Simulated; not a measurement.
# H8Os3: from a guess to a relaxed structure, part 2 of 3

The task: take a trial cell of H8Os3 to zero force and stress.

DFT PBE, scalar-relativistic, plane waves, PAW.

**3. A loose first relaxation**

File input.yaml:

```yaml
crystal:
  lattice:
    - [4.4792981, 0.0, 0.0]
    - [0.0, 4.4792981, 0.0]
    - [0.0, 0.0, 4.4792981]
  atoms:
    - { symbol: H, position: [0.21171927, 0.0, 0.0] }
    - { symbol: H, position: [0.78828073, 0.0, 0.0] }
    - { symbol: H, position: [0.0, 0.21171927, 0.0] }
    - { symbol: H, position: [0.0, 0.78828073, 0.0] }
    - { symbol: H, position: [0.0, 0.0, 0.21171927] }
    - { symbol: H, position: [0.0, 0.0, 0.78828073] }
    - { symbol: H, position: [0.0, 0.0, 0.0] }
    - { symbol: H, position: [0.5, 0.5, 0.5] }
    - { symbol: Os, position: [0.5, 0.0, 0.0] }
    - { symbol: Os, position: [0.0, 0.5, 0.0] }
    - { symbol: Os, position: [0.0, 0.0, 0.5] }
basis:
  ecutwfc: 420
kpoints:
  mp_grid: { grid: [4, 4, 4] }
hamiltonian:
  xc: pbe
scf:
  occupations: { method: gaussian, width: 0.1 }
  lower_state_search: "off"
output:
  forces: true
  stress: true
  eigenvalues: true
relax:
  adjacent_minimum: "off"
  f_tol: 0.04
  max_steps: 70
  cell: { stress_tol: 0.4 }
```

Launch:

```
$ dft run input.yaml --threads 1 --pin off --max-ram 2048MiB --backend cpu --events-out ev --progress --plain --runs-dir out
```

Log:

```text
Warning: RAYON_NUM_THREADS=1 ignored (pool sized by the plan → 1); use --threads N
Engine: dft, aarch64-unknown-linux-gnu
Pseudopotentials: kind: paw
Pseudopotential: H, paw, valence charge 1, recommended cutoff 420 eV (normal), H.paw
Pseudopotential: Os, paw, valence charge 16, recommended cutoff 420 eV (normal), Os.paw
Functional definition: PBE
  parameter kappa = 0.804
  parameter beta = 0.06672455060314922
  exchange = pbe_x(kappa = kappa, mu = beta*pi^2/3)
  correlation = pbe_c(beta = beta)
Crystal: 11 atoms, lattice volume = 89.873 Å³
Basis set: ecut = 420 eV, 1791 PW (Γ), exchange–correlation on 60×60×60 points (8 copies of the dense FFT grid, shifted against one another)
Bands: 39, of which v1, the nominal top of the filled ones, is band 28 counted from 1 (27 counted from 0)
Symmetry: 48 space group operations
Space group: Pm-3m (ITA 221), of the structure as read, at distance tolerance 4.5e-5 Å
k-points: 10 of 64
Non-local potential: H, projectors of the file, l = 0: 2, l = 1: 1
Non-local potential: Os, projectors of the file, l = 0: 3, l = 1: 2, l = 2: 2, l = 3: 1
PAW form: soft (Blöchl's): semilocal exchange-correlation on the pseudo side does not see the compensation charge
PAW one-centre angular grid: H, 110 points (default); XC on 64 Gauss nodes
PAW one-centre angular grid: Os, 590 points (default); XC on 64 Gauss nodes
Initial density: superposition of atomic densities (neutral atoms: chi_scale 0, normalization atom), corrected by the library's trained network
Initial wavefunctions: pseudopotential atomic-orbital guess
Functional: x = pbe(κ = 0.804, μ = 0.2195149727645171), c = pbe(β = 0.06672455060314922)
SCF iter   1: F=—  HF=-34248.084741 eV  |F-HF|=—  |Δ(HF+E_count)|=         —  Δρ=8.95e-2  dr2=1.21e1  ethr=1.77e-3  ⟨swp⟩=6.4  Hψ=1607  notcnv=0  defer=7
preconditioner: auto → LDOS  [metal: Δε(μ)=0.030 eV  Ē_g=8.094 eV  σ=0.100 eV  W_gap=0.17  n_scr=26 (ndim 8)  ℏωp=22.2 eV  f_vac=0.032  D(μ)=8.62/eV (n_scr^D=92)  β→1.0]
SCF iter   2: F=—  HF=-34245.522875 eV  |F-HF|=—  |Δ(HF+E_count)|=    2.56e0  Δρ=3.75e-2  dr2=1.10e0  ethr=1.77e-3  ⟨swp⟩=3.4  Hψ=1066  notcnv=0  defer=29
preconditioner: auto → Kerker (q_TF=auto, 2.521 Å⁻¹)  [metal: Δε(μ)=0.060 eV  Ē_g=8.344 eV  σ=0.100 eV  W_gap=0.31  n_scr=26 (ndim 8)  ℏωp=22.2 eV  f_vac=0.000  D(μ)=12.86/eV (n_scr^D=202)  β→0.5]
SCF iter   3: F=—  HF=-34245.278330 eV  |F-HF|=—  |Δ(HF+E_count)|=   2.45e-1  Δρ=1.57e-2  dr2=1.83e-1  ethr=1.77e-3  ⟨swp⟩=2.4  Hψ=710  notcnv=0  defer=23
SCF iter   4: F=—  HF=-34245.267488 eV  |F-HF|=—  |Δ(HF+E_count)|=   1.08e-2  Δρ=7.47e-3  dr2=3.01e-2  ethr=3.26e-4  ⟨swp⟩=1.0  Hψ=406  notcnv=0  defer=23
SCF iter   5: F=—  HF=-34245.270322 eV  |F-HF|=—  |Δ(HF+E_count)|=   2.83e-3  Δρ=1.12e-3  dr2=6.53e-4  ethr=5.38e-5  ⟨swp⟩=2.0  Hψ=472  notcnv=0  defer=23
SCF iter   6: F=—  HF=-34245.270646 eV  |F-HF|=—  |Δ(HF+E_count)|=   3.24e-4  Δρ=3.48e-4  dr2=9.17e-5  ethr=1.17e-6  ⟨swp⟩=2.0  Hψ=437  notcnv=0  defer=23
SCF iter   7: F=—  HF=-34245.270670 eV  |F-HF|=—  |Δ(HF+E_count)|=   2.37e-5  Δρ=7.30e-5  dr2=4.26e-6  ethr=1.64e-7  ⟨swp⟩=2.0  Hψ=477  notcnv=0  defer=23
SCF iter   8: F=-34245.270669 eV  HF=-34245.270669 eV  |F-HF|=6.44e-9  |Δ(HF+E_count)|=   4.13e-7  Δρ=1.04e-5  dr2=9.01e-8  ethr=1.79e-10  ⟨swp⟩=10.8  Hψ=1887  notcnv=0
SCF 1 converged in 8 iterations: F = -34245.270669 eV  dr2 = 9.01e-8
relax step   1: F+E_penalty+E_count = -34245.27066944 eV  Δ(F+E_penalty+E_count) = +0.000e0 eV  max|allowed force component| = 8.537e0 eV/Å  Δτ_max = 0.0000 Å  P = +57.936 GPa  Ω = 89.873 Å³  (8 SCF iters, dr2 threshold 1.00e-7 eV, accepted)
Crystal: 11 atoms, lattice volume = 103.652 Å³
Basis set: ecut = 420 eV, 2007 PW (Γ), exchange–correlation on 60×60×60 points (8 copies of the dense FFT grid, shifted against one another)
Initial density: handed on by an earlier stage of this run
Initial wavefunctions: those handed on with the density
SCF iter   1: F=—  HF=-34250.974911 eV  |F-HF|=—  |Δ(HF+E_count)|=         —  Δρ=3.57e-2  dr2=2.29e0  ethr=3.10e-3  ⟨swp⟩=5.6  Hψ=1264  notcnv=0
preconditioner: auto → Kerker (q_TF=auto, 2.462 Å⁻¹)  [metal: Δε(μ)=0.029 eV  Ē_g=7.195 eV  σ=0.100 eV  W_gap=0.16  n_scr=26 (ndim 8)  ℏωp=20.6 eV  f_vac=0.000  D(μ)=14.31/eV (n_scr^D=202)]
SCF iter   2: F=—  HF=-34250.732099 eV  |F-HF|=—  |Δ(HF+E_count)|=   2.43e-1  Δρ=1.82e-2  dr2=6.02e-1  ethr=3.10e-3  ⟨swp⟩=1.3  Hψ=475  notcnv=0  defer=2
SCF iter   3: F=—  HF=-34250.644956 eV  |F-HF|=—  |Δ(HF+E_count)|=   8.71e-2  Δρ=2.90e-3  dr2=1.17e-2  ethr=1.08e-3  ⟨swp⟩=2.0  Hψ=429  notcnv=0  defer=20
SCF iter   4: F=—  HF=-34250.646688 eV  |F-HF|=—  |Δ(HF+E_count)|=   1.73e-3  Δρ=1.44e-3  dr2=2.49e-3  ethr=2.08e-5  ⟨swp⟩=2.0  Hψ=623  notcnv=0  defer=23
SCF iter   5: F=—  HF=-34250.646706 eV  |F-HF|=—  |Δ(HF+E_count)|=   1.82e-5  Δρ=4.06e-4  dr2=1.64e-4  ethr=4.44e-6  ⟨swp⟩=2.2  Hψ=481  notcnv=0  defer=23
SCF iter   6: F=—  HF=-34250.646931 eV  |F-HF|=—  |Δ(HF+E_count)|=   2.25e-4  Δρ=1.12e-4  dr2=1.17e-5  ethr=2.93e-7  ⟨swp⟩=2.0  Hψ=430  notcnv=0  defer=23
SCF iter   7: F=-34250.646937 eV  HF=-34250.646937 eV  |F-HF|=5.52e-7  |Δ(HF+E_count)|=   5.75e-6  Δρ=3.13e-5  dr2=7.03e-7  ethr=1.96e-9  ⟨swp⟩=11.0  Hψ=1711  notcnv=0
SCF 2 converged in 7 iterations: F = -34250.646937 eV  dr2 = 7.03e-7
relax step   2: F+E_penalty+E_count = -34250.64693722 eV  Δ(F+E_penalty+E_count) = -5.376e0 eV  max|allowed force component| = 1.048e0 eV/Å  Δτ_max = 0.0752 Å  P = +23.739 GPa  Ω = 103.652 Å³  energy of the carried Pulay correction = -2.917e-2 eV  (7 SCF iters, dr2 threshold 1.10e-6 eV, accepted)
Crystal: 11 atoms, lattice volume = 118.789 Å³
Basis set: ecut = 420 eV, 2325 PW (Γ), exchange–correlation on 60×60×60 points (8 copies of the dense FFT grid, shifted against one another)
iter 1 solved again at ethr=2.37e-3 eV; its pass at ethr=3.10e-3 eV (dr2=1.33e0 eV) is discarded
SCF iter   1: F=—  HF=-34252.269927 eV  |F-HF|=—  |Δ(HF+E_count)|=         —  Δρ=2.29e-2  dr2=1.33e0  ethr=2.37e-3  ⟨swp⟩=1.5  Hψ=1732  notcnv=0
preconditioner: auto → Kerker (q_TF=auto, 2.407 Å⁻¹)  [metal: Δε(μ)=0.014 eV  Ē_g=6.371 eV  σ=0.100 eV  W_gap=0.08  n_scr=26 (ndim 8)  ℏωp=19.3 eV  f_vac=0.000  D(μ)=18.93/eV (n_scr^D=304)]
SCF iter   2: F=—  HF=-34252.125650 eV  |F-HF|=—  |Δ(HF+E_count)|=   1.44e-1  Δρ=1.23e-2  dr2=4.11e-1  ethr=2.37e-3  ⟨swp⟩=1.3  Hψ=393  notcnv=0
SCF iter   3: F=—  HF=-34252.049141 eV  |F-HF|=—  |Δ(HF+E_count)|=   7.65e-2  Δρ=1.93e-3  dr2=7.51e-3  ethr=7.35e-4  ⟨swp⟩=2.2  Hψ=512  notcnv=0  defer=14
SCF iter   4: F=—  HF=-34252.050252 eV  |F-HF|=—  |Δ(HF+E_count)|=   1.11e-3  Δρ=6.99e-4  dr2=7.23e-4  ethr=1.34e-5  ⟨swp⟩=2.0  Hψ=520  notcnv=0  defer=14
SCF iter   5: F=—  HF=-34252.050782 eV  |F-HF|=—  |Δ(HF+E_count)|=   5.30e-4  Δρ=2.98e-4  dr2=1.11e-4  ethr=1.29e-6  ⟨swp⟩=2.2  Hψ=485  notcnv=0  defer=14
SCF iter   6: F=—  HF=-34252.050776 eV  |F-HF|=—  |Δ(HF+E_count)|=   6.18e-6  Δρ=9.60e-5  dr2=1.10e-5  ethr=1.99e-7  ⟨swp⟩=1.9  Hψ=385  notcnv=0  defer=14
SCF iter   7: F=-34252.050778 eV  HF=-34252.050778 eV  |F-HF|=3.80e-7  |Δ(HF+E_count)|=   2.34e-6  Δρ=3.10e-5  dr2=9.76e-7  ethr=1.96e-9  ⟨swp⟩=10.6  Hψ=1714  notcnv=0
SCF 3 converged in 7 iterations: F = -34252.050778 eV  dr2 = 9.76e-7
relax step   3: F+E_penalty+E_count = -34252.05077846 eV  Δ(F+E_penalty+E_count) = -1.404e0 eV  max|allowed force component| = 9.212e-1 eV/Å  Δτ_max = 0.0152 Å  P = +9.872 GPa  Ω = 118.789 Å³  energy of the carried Pulay correction = -5.682e-2 eV  (7 SCF iters, dr2 threshold 1.10e-6 eV, accepted)
[... 12 lines left out ...]
relax step   4: F+E_penalty+E_count = -34252.47369653 eV  Δ(F+E_penalty+E_count) = -4.229e-1 eV  max|allowed force component| = 1.545e-1 eV/Å  Δτ_max = 0.0025 Å  P = +1.799 GPa  Ω = 131.166 Å³  energy of the carried Pulay correction = -7.667e-2 eV  (7 SCF iters, dr2 threshold 1.10e-6 eV, accepted)
[... 11 lines left out ...]
relax step   5: F+E_penalty+E_count = -34252.48764551 eV  Δ(F+E_penalty+E_count) = -1.395e-2 eV  max|allowed force component| = 1.315e-2 eV/Å  Δτ_max = 0.0001 Å  P = +0.105 GPa  Ω = 134.322 Å³  energy of the carried Pulay correction = -8.139e-2 eV  (6 SCF iters, dr2 threshold 1.10e-6 eV, accepted)
[... 12 lines left out ...]
relax step   6: F+E_penalty+E_count = -34252.76036729 eV  Δ(F+E_penalty+E_count) = -2.727e-1 eV  max|allowed force component| = 1.280e-2 eV/Å  Δτ_max = 0.0000 Å  P = +2.554 GPa  Ω = 134.322 Å³  stress off target by 2.55e0 GPa  SCF on the basis re-selected at this cell (its energy is not comparable with the rows above)  (7 SCF iters)
[... 12 lines left out ...]
relax step   7: F+E_penalty+E_count = -34252.81085748 eV  Δ(F+E_penalty+E_count) = -5.049e-2 eV  max|allowed force component| = 3.823e-2 eV/Å  Δτ_max = 0.0037 Å  P = +0.926 GPa  Ω = 139.612 Å³  energy of the carried Pulay correction = -6.398e-3 eV  (6 SCF iters, dr2 threshold 1.10e-6 eV, accepted)
[... 11 lines left out ...]
relax step   8: F+E_penalty+E_count = -34252.81539504 eV  Δ(F+E_penalty+E_count) = -4.538e-3 eV  max|allowed force component| = 9.091e-2 eV/Å  Δτ_max = 0.0073 Å  P = -0.012 GPa  Ω = 143.966 Å³  energy of the carried Pulay correction = -1.249e-2 eV  (6 SCF iters, dr2 threshold 1.10e-6 eV, accepted)
[... 11 lines left out ...]
relax step   9: F+E_penalty+E_count = -34252.81699650 eV  Δ(F+E_penalty+E_count) = -1.601e-3 eV  max|allowed force component| = 7.315e-3 eV/Å  Δτ_max = 0.0030 Å  P = -0.007 GPa  Ω = 143.487 Å³  energy of the carried Pulay correction = -1.178e-2 eV  (6 SCF iters, dr2 threshold 5.17e-7 eV, accepted)
iter 1 solved again at ethr=2.39e-7 eV; its pass at ethr=3.10e-3 eV (dr2=1.34e-4 eV) is discarded
SCF iter   1: F=—  HF=-34252.821661 eV  |F-HF|=—  |Δ(HF+E_count)|=         —  Δρ=5.15e-4  dr2=1.84e-5  ethr=2.39e-7  ⟨swp⟩=3.7  Hψ=2429  notcnv=0
preconditioner: auto → Kerker (q_TF=auto, 2.332 Å⁻¹)  [metal: Δε(μ)=0.042 eV  Ē_g=5.492 eV  σ=0.100 eV  W_gap=0.23  n_scr=26 (ndim 8)  ℏωp=17.5 eV  f_vac=0.001  D(μ)=23.59/eV (n_scr^D=388)]
SCF iter   2: F=—  HF=-34252.825823 eV  |F-HF|=—  |Δ(HF+E_count)|=   4.16e-3  Δρ=2.63e-4  dr2=5.73e-6  ethr=3.29e-8  ⟨swp⟩=2.0  Hψ=522  notcnv=0
SCF iter   3: F=—  HF=-34252.827231 eV  |F-HF|=—  |Δ(HF+E_count)|=   1.41e-3  Δρ=2.01e-5  dr2=1.17e-7  ethr=1.02e-8  ⟨swp⟩=2.0  Hψ=523  notcnv=0
SCF iter   4: F=—  HF=-34252.827237 eV  |F-HF|=—  |Δ(HF+E_count)|=   5.60e-6  Δρ=3.97e-6  dr2=2.07e-8  ethr=2.10e-10  ⟨swp⟩=2.0  Hψ=512  notcnv=0
SCF iter   5: F=—  HF=-34252.827237 eV  |F-HF|=—  |Δ(HF+E_count)|=   4.27e-8  Δρ=2.81e-6  dr2=9.62e-9  ethr=3.70e-11  ⟨swp⟩=2.0  Hψ=460  notcnv=0
SCF iter   6: F=-34252.827237 eV  HF=-34252.827237 eV  |F-HF|=5.82e-10  |Δ(HF+E_count)|=  5.38e-10  Δρ=8.37e-7  dr2=2.58e-9  ethr=1.26e-11  ⟨swp⟩=4.5  Hψ=1169  notcnv=0
SCF 10 converged in 6 iterations: F = -34252.827237 eV  dr2 = 2.58e-9
relax step  10: F+E_penalty+E_count = -34252.82723707 eV  Δ(F+E_penalty+E_count) = -1.024e-2 eV  max|allowed force component| = 7.436e-3 eV/Å  Δτ_max = 0.0000 Å  P = -0.050 GPa  Ω = 143.487 Å³  stress off target by 5.01e-2 GPa  SCF on the basis re-selected at this cell (its energy is not comparable with the rows above)  (6 SCF iters)
basis re-selected at this cell: Δ(F+E_penalty+E_count) = -1.024e-2 eV, ΔP = -0.044 GPa vs the last step (what re-selecting the basis moved, of the pressure what is left beyond the Pulay correction that the steps carried, after the strain that the cell walked since its last selection, with what the two solves' SCF thresholds leave and, on support functions, any second-order correction that the steps lacked; it is no measure of the basis error at this ecutwfc). This SCF's stress stands 5.01e-2 GPa from its target on what of the cell is left free (relax.cell.stress_tol is 4.00e-1 GPa) and its largest allowed force component is 7.44e-3 eV/Å (relax.f_tol is 4.00e-2 eV/Å): within both
SCF converged after 6 iterations
Free energy (F): -34252.827237 eV
Harris-Foulkes:  -34252.827237 eV  (|F-HF|=5.82e-10)
Internal energy: -34252.709326 eV  (E = F + TS)
E sigma→0 (E₀):  -34252.768281 eV
Entropy (-TS):   -0.117911 eV (-10.719 meV/atom)
Fermi energy:    5.044341 eV
--- Per-component energies (eV) ---
  E_band       = -1130.413961
  E_kinetic    = 1800.355160
  E_local      = -6436.104485  (includes V_loc(G=0)·N_el)
  E_nonlocal   = 6.847300
  E_hartree    = 2529.315336
  E_xc         = -857.250022
  E_vxc        = -924.758538  (∫ρ·V_xc dr)
  E_paw        = -27040.446852  (= ΣΔE_a)
  E_vpaw       = -635.378909  (= ΣTr[D̂ρ^β])
  E_aug_tail   = -0.009385  (compensation charges beyond the density's cutoff)
  E_ewald      = -4255.416377
  E_smearing   = -0.117911  (= −TS)
  E_closure    = -0.000000  (closes the sum)
  Σ components = -34252.827237   (vs F -34252.827237, Δ=0.00e0)
--- Forces (eV/Å), atoms counted from 1 ---
  atom   1  H      0.00743648     0.00000000     0.00000000
  atom   2  H     -0.00743648    -0.00000000    -0.00000000
  atom   3  H      0.00000000     0.00743648    -0.00000000
  atom   4  H     -0.00000000    -0.00743648     0.00000000
  atom   5  H     -0.00000000     0.00000000     0.00743648
  atom   6  H      0.00000000    -0.00000000    -0.00743648
  atom   7  H      0.00000000     0.00000000     0.00000000
  atom   8  H     -0.00000000    -0.00000000     0.00000000
  atom   9  Os     0.00000000    -0.00000000     0.00000000
  atom  10  Os    -0.00000000    -0.00000000    -0.00000000
  atom  11  Os    -0.00000000     0.00000000     0.00000000
  max |Σ_I F_I| component: 1.73e-18 eV/Å
--- Stress (GPa, compression-positive) ---
       -0.050111       0.000000      -0.000000
        0.000000      -0.050111      -0.000000
       -0.000000      -0.000000      -0.050111
  P = ⅓ Tr σ = -0.0501 GPa (-0.501 kbar)
--- Band table (eV; the first three rows and the last of 10) ---
  k-point 0: bands = ["-80.2184", "-80.2176", "-80.2176", "-40.0176", "-40.0176", "-40.0176", "-39.5602", "-39.5602", "-39.5602", "-39.5582", "-39.5582", "-39.5582", "-10.4012", "0.5557", "0.5557", "1.0821", "1.0821", "1.0821", "1.7674", "3.0246", "3.0246", "3.0246", "3.7649", "3.7649", "4.5382", "4.8756", "4.8756", "4.8756", "5.2385", "5.2385", "5.2385", "5.3522", "5.5272", "6.7200", "6.7200", "9.7336", "9.7336", "9.7336", "12.6439"]
  k-point 1: bands = ["-80.2182", "-80.2177", "-80.2176", "-40.0178", "-40.0176", "-40.0176", "-39.5603", "-39.5599", "-39.5599", "-39.5585", "-39.5585", "-39.5582", "-10.2630", "-1.4609", "0.5665", "0.9300", "0.9300", "1.9881", "2.5881", "3.0584", "3.3557", "3.3557", "3.6859", "4.0040", "4.8240", "4.8461", "4.8461", "4.9483", "5.0844", "5.0844", "5.2387", "5.3293", "5.3655", "6.6240", "6.8977", "10.1148", "10.1148", "10.8744", "11.8292"]
  k-point 2: bands = ["-80.2181", "-80.2178", "-80.2176", "-40.0179", "-40.0175", "-40.0175", "-39.5605", "-39.5593", "-39.5593", "-39.5592", "-39.5592", "-39.5583", "-10.1124", "-2.4208", "0.5769", "0.8050", "0.8050", "2.6910", "2.8284", "3.0942", "3.1496", "3.7183", "3.7183", "4.4387", "4.6381", "4.7705", "4.8463", "4.8463", "4.8473", "4.8473", "4.9185", "5.2390", "5.3280", "6.5400", "9.1453", "10.8835", "10.8835", "11.2668", "11.2668"]
  k-point 9: bands = ["-80.2178", "-80.2178", "-80.2178", "-40.0407", "-40.0065", "-40.0065", "-39.5670", "-39.5670", "-39.5670", "-39.5516", "-39.5516", "-39.5516", "-9.4496", "-2.5293", "-2.5293", "-2.5293", "3.1198", "3.4336", "3.4336", "3.4336", "4.0421", "4.0421", "4.0421", "5.1015", "5.1015", "5.3164", "5.3194", "5.3194", "5.3194", "5.9469", "5.9469", "5.9469", "6.8069", "6.8069", "6.8069", "7.6269", "7.6269", "9.0789", "13.7601"]
--- Relaxed structure (8 steps of the walk, 8 accepted, 2 SCFs on fresh bases) ---
  F+E_penalty+E_count = -34252.82723707 eV   max|allowed force component| = 7.436e-3 eV/Å   (the final SCF, on the basis selected at the relaxed cell)
  cell:  # Å, volume = 143.4867 Å³
    - [5.2352480093293385, -8.409894090490931e-33, 7.86421393958121e-34]
    - [-5.328406179471353e-33, 5.2352480093293385, -8.9876730738071e-34]
    - [2.7284007545485834e-34, -8.9876730738071e-34, 5.2352480093293385]
  atoms:
    - { symbol: H, position: [0.19954173139811285, 3.515187448565962e-19, 7.921549179866994e-20] }
    - { symbol: H, position: [0.8004582686018871, 3.515187448565968e-19, 7.921549179866971e-20] }
    - { symbol: H, position: [8.746710552769872e-20, 0.19954173139811285, 7.921549179866966e-20] }
    - { symbol: H, position: [8.746710552769884e-20, 0.8004582686018871, 7.921549179866974e-20] }
    - { symbol: H, position: [8.746710552769889e-20, 3.5151874485659696e-19, 0.19954173139811285] }
    - { symbol: H, position: [8.746710552769885e-20, 3.5151874485659696e-19, 0.8004582686018871] }
    - { symbol: H, position: [8.746710552769702e-20, 3.5151874485659662e-19, 7.921549179866968e-20] }
    - { symbol: H, position: [0.5, 0.5, 0.5] }
    - { symbol: Os, position: [0.5, 3.5151874485659605e-19, 7.921549179866967e-20] }
    - { symbol: Os, position: [8.746710552769839e-20, 0.5, 7.921549179866976e-20] }
    - { symbol: Os, position: [8.746710552769942e-20, 3.5151874485659706e-19, 0.5] }
```

Run time: 21 s. Hardware: 1 thread of Arm Neoverse V2, shared host; peak memory 0.37 GiB.

Step by step:

| step | energy from step 1 (eV/cell) | largest force component (eV/Å) | pressure (GPa) | volume (Å³) |
| --- | --- | --- | --- | --- |
| 1 | 0.0000 | 8.5371 | 57.94 | 89.87 |
| 2 | -5.3763 | 1.0477 | 23.74 | 103.65 |
| 3 | -6.7801 | 0.9212 | 9.87 | 118.79 |
| 4 | -7.2030 | 0.1545 | 1.80 | 131.17 |
| 5 | -7.2170 | 0.0131 | 0.11 | 134.32 |
| 6 | -7.4897 | 0.0128 | 2.55 | 134.32 |
| 7 | -7.5402 | 0.0382 | 0.93 | 139.61 |
| 8 | -7.5447 | 0.0909 | -0.01 | 143.97 |
| 9 | -7.5463 | 0.0073 | -0.01 | 143.49 |
| 10 | -7.5566 | 0.0074 | -0.05 | 143.49 |

Step 1 is the start. Steps 6, 10 each repeat the geometry before them on a plane-wave basis chosen anew, so the energy can jump there without any move.

|  | before | after | change |
| --- | --- | --- | --- |
| a (Å) | 4.479 | 5.235 | +16.9 % |
| b (Å) | 4.479 | 5.235 | +16.9 % |
| c (Å) | 4.479 | 5.235 | +16.9 % |
| volume (Å³/atom) | 8.17 | 13.04 | +59.7 % |
| shortest distance (Å) | 0.948 | 1.045 | +10.2 % |
| space group (0.01 Å) | Pm-3m | Pm-3m | same |


The run keeps the 48 symmetry operations of the start, so it could not have lowered the symmetry.

(Part 2 of 3 ends here.)
